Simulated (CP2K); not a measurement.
# PM6 run of CHClFNSi (SMILES FC1=N[SiH]1Cl)

Aim: the vertical singlet–triplet gap of CHClFNSi at PM6, from 2 runs. 

The calculation is run with CP2K 2026.2.

5 further runs of the same task are left out: 1 that didn't finish, 4 set aside as unsound or not needed.

**1. Starting point**

CHClFNSi: 6 atoms, total charge 0, spin state singlet. As SMILES, `FC1=N[SiH]1Cl`. The coordinates come from a PBE0-D4/def2-TZVP relaxation.

Bond lengths: F1–C2 1.310 Å, C2–N3 1.270 Å, C2–Si4 1.756 Å, N3–Si4 1.774 Å, Si4–Cl5 2.023 Å, Si4–H6 1.469 Å. Angles: F1–C2–N3 128.1°, F1–C2–Si4 162.2°, N3–C2–Si4 69.7°, C2–N3–Si4 68.1°, C2–Si4–N3 42.2°, C2–Si4–Cl5 123.2°, N3–Si4–Cl5 119.8°, C2–Si4–H6 125.2°, N3–Si4–H6 120.9°, Cl5–Si4–H6 109.4°.

**2. The energy at PM6**

qs.inp reads:

```
&GLOBAL
  PROJECT_NAME qs
  RUN_TYPE ENERGY
  PRINT_LEVEL MEDIUM
&END GLOBAL

&FORCE_EVAL
  METHOD QUICKSTEP
  &DFT
    &QS
      METHOD PM6
      EPS_DEFAULT 1.0E-10
      &SE
        &COULOMB
          CUTOFF [angstrom] 50
          RC_RANGE [angstrom] 0
        &END COULOMB
        &EXCHANGE
          CUTOFF [angstrom] 50
          RC_RANGE [angstrom] 0
        &END EXCHANGE
      &END SE
    &END QS
    &POISSON
      PERIODIC NONE
      POISSON_SOLVER ANALYTIC
    &END POISSON
    &SCF
      SCF_GUESS ATOMIC
      EPS_SCF 1.0E-07
      MAX_SCF 150
      ADDED_MOS 8
      &DIAGONALIZATION
        ALGORITHM STANDARD
      &END DIAGONALIZATION
      &MIXING
        METHOD DIRECT_P_MIXING
        ALPHA 0.4
      &END MIXING
    &END SCF
    &PRINT
      &MOMENTS
        PERIODIC F
        REFERENCE COM
        MAX_MOMENT 1
      &END MOMENTS
      &MO ON
        ENERGIES T
        OCCUPATION_NUMBERS T
        NDIGITS 6
        &EACH
          QS_SCF 0
        &END EACH
        ADD_LAST NUMERIC
      &END MO
      &HIRSHFELD OFF
      &END HIRSHFELD
    &END PRINT
  &END DFT
  &SUBSYS
    &CELL
      ABC 10.1 12.4 10.6
      PERIODIC NONE
    &END CELL
    &COORD
      F      4.994950     4.024250     4.456850
      C      5.053250     5.261850     4.883450
      N      6.076950     5.913850     5.256550
      Si     4.602750     6.898750     5.330350
      Cl     4.310950     8.375750     3.979050
      H      4.023050     7.294950     6.620950
    &END COORD
  &END SUBSYS
&END FORCE_EVAL
```

Launch:

```console
OMP_NUM_THREADS=1 cp2k.psmp qs.inp > qs.out
```

Output:

```text
CP2K| version string:                                       CP2K version 2026.2
[...]
 GLOBAL| Method name                                                        CP2K
[...]
 GLOBAL| Run type                                                         ENERGY
[...]
                             - Atoms:                                          6
[...]
                             - Spherical basis functions:                     31
[...]
 Number of electrons:                                                         28
[...]
     1 P_Mix/Diag. 0.40E+00    0.0     0.70403464       -36.2335500430 -3.62E+01
[...]
    26 DIIS/Diag.  0.70E-07    0.0     0.00000005       -40.9075612301 -1.35E-13
  *** SCF run converged in    26 steps ***
  Core-core repulsion energy [eV]:                           1618.29285469701699
  Core Hamiltonian energy [eV]:                             -1811.69308087005106
  Two-electron integral energy [eV]:                        -1839.50225019222262
  Electronic energy [eV]:                                   -2731.44420596616237
  Total energy [eV]:                                        -1113.15135126914515
  Atomic reference energy [eV]:                              1112.24170898981333
  Heat of formation [kcal/mol]:                               -20.97685095444256
[...]
 SE_DIPOLE| Moment [Debye]          3.00886697      -1.86340470      -0.74832192
 SE_DIPOLE| Derivative [a.u.]       0.00000000       0.00000000       0.00000000
 ENERGY| Total FORCE_EVAL ( QS ) energy [hartree]            -40.907561230148282
[...]
```

Run time: 0.3 s. Hardware: 1 thread of Arm Neoverse V1, shared host.

**3. The triplet, same level**

qs.inp reads:

```
&GLOBAL
 PROJECT_NAME qs
 RUN_TYPE ENERGY
 PRINT_LEVEL MEDIUM
&END GLOBAL

&FORCE_EVAL
 METHOD QUICKSTEP
 &DFT
  MULTIPLICITY 3
  UKS T
  &QS
   METHOD PM6
   EPS_DEFAULT 1.0E-10
   &SE
    &COULOMB
     CUTOFF [angstrom] 50
     RC_RANGE [angstrom] 0
    &END COULOMB
    &EXCHANGE
     CUTOFF [angstrom] 50
     RC_RANGE [angstrom] 0
    &END EXCHANGE
   &END SE
  &END QS
  &POISSON
   PERIODIC NONE
   POISSON_SOLVER ANALYTIC
  &END POISSON
  &SCF
   SCF_GUESS ATOMIC
   EPS_SCF 1.0E-07
   MAX_SCF 40
   &OT
    MINIMIZER CG
    PRECONDITIONER FULL_SINGLE_INVERSE
   &END OT
   &OUTER_SCF
    EPS_SCF 1.0E-07
    MAX_SCF 10
   &END OUTER_SCF
  &END SCF
  &PRINT
   &MOMENTS
    PERIODIC F
    REFERENCE COM
    MAX_MOMENT 1
   &END MOMENTS
   &MO_CUBES
    NLUMO 3
    NHOMO -1
    WRITE_CUBE F
   &END MO_CUBES
   &HIRSHFELD OFF
   &END HIRSHFELD
  &END PRINT
 &END DFT
 &SUBSYS
  &CELL
   ABC 10.1 12.4 10.6
   PERIODIC NONE
  &END CELL
  &COORD
   F      4.994950     4.024250     4.456850
   C      5.053250     5.261850     4.883450
   N      6.076950     5.913850     5.256550
   Si     4.602750     6.898750     5.330350
   Cl     4.310950     8.375750     3.979050
   H      4.023050     7.294950     6.620950
  &END COORD
 &END SUBSYS
&END FORCE_EVAL
```

Launch:

```console
OMP_NUM_THREADS=1 cp2k.psmp qs.inp > qs.out
```

Output:

```text
CP2K| version string:                                       CP2K version 2026.2
[...]
 GLOBAL| Method name                                                        CP2K
[...]
 GLOBAL| Run type                                                         ENERGY
[...]
                             - Atoms:                                          6
[...]
                             - Spherical basis functions:                     31
[...]
 Number of electrons:                                                         15
[...]
     1 OT CG       0.80E-01    0.0     0.15323470       -36.2077451009 -3.62E+01
[...]
    36 OT CG       0.35E+00    0.0     0.00000009       -40.8419381375 -2.71E-12
  *** SCF run converged in    36 steps ***
  Core-core repulsion energy [eV]:                           1618.29285469701699
  Core Hamiltonian energy [eV]:                             -1804.72502006300147
  Two-electron integral energy [eV]:                        -1849.86698147615994
  Electronic energy [eV]:                                   -2729.65851080108132
  Total energy [eV]:                                        -1111.36565610406433
  Atomic reference energy [eV]:                              1112.24170898981333
  Heat of formation [kcal/mol]:                                20.20226107571029
[...]
 SE_DIPOLE| Moment [Debye]          1.99484988      -2.40850269      -1.07341959
 SE_DIPOLE| Derivative [a.u.]       0.00000000       0.00000000       0.00000000
 *** WARNING in qs_scf_post_se.F:140 :: Printing of MO cube files not ***
 *** implemented for Semi-Empirical method.                           ***
 ENERGY| Total FORCE_EVAL ( QS ) energy [hartree]            -40.841938137456850
[...]
```

Run time: 2 s. Hardware: 1 thread of Arm Neoverse V1, shared host.

**4. Results**

At PM6:

| quantity | value |
| --- | --- |
| singlet: total energy | -40.90756 Eh |
| singlet: dipole moment | 3.62 D |
| singlet: HOMO energy | -9.48 eV |
| singlet: LUMO energy | -1.35 eV |
| singlet: HOMO–LUMO gap | 8.13 eV |
| singlet: heat of formation | -21.0 kcal/mol |
| triplet: total energy | -40.84194 Eh |
| triplet: dipole moment | 3.31 D |
| triplet: heat of formation | 20.2 kcal/mol |
| vertical energy of the triplet above the singlet | 1.786 eV |

What this shows: At this shape the triplet lies 1.79 eV (41 kcal/mol) above the singlet.
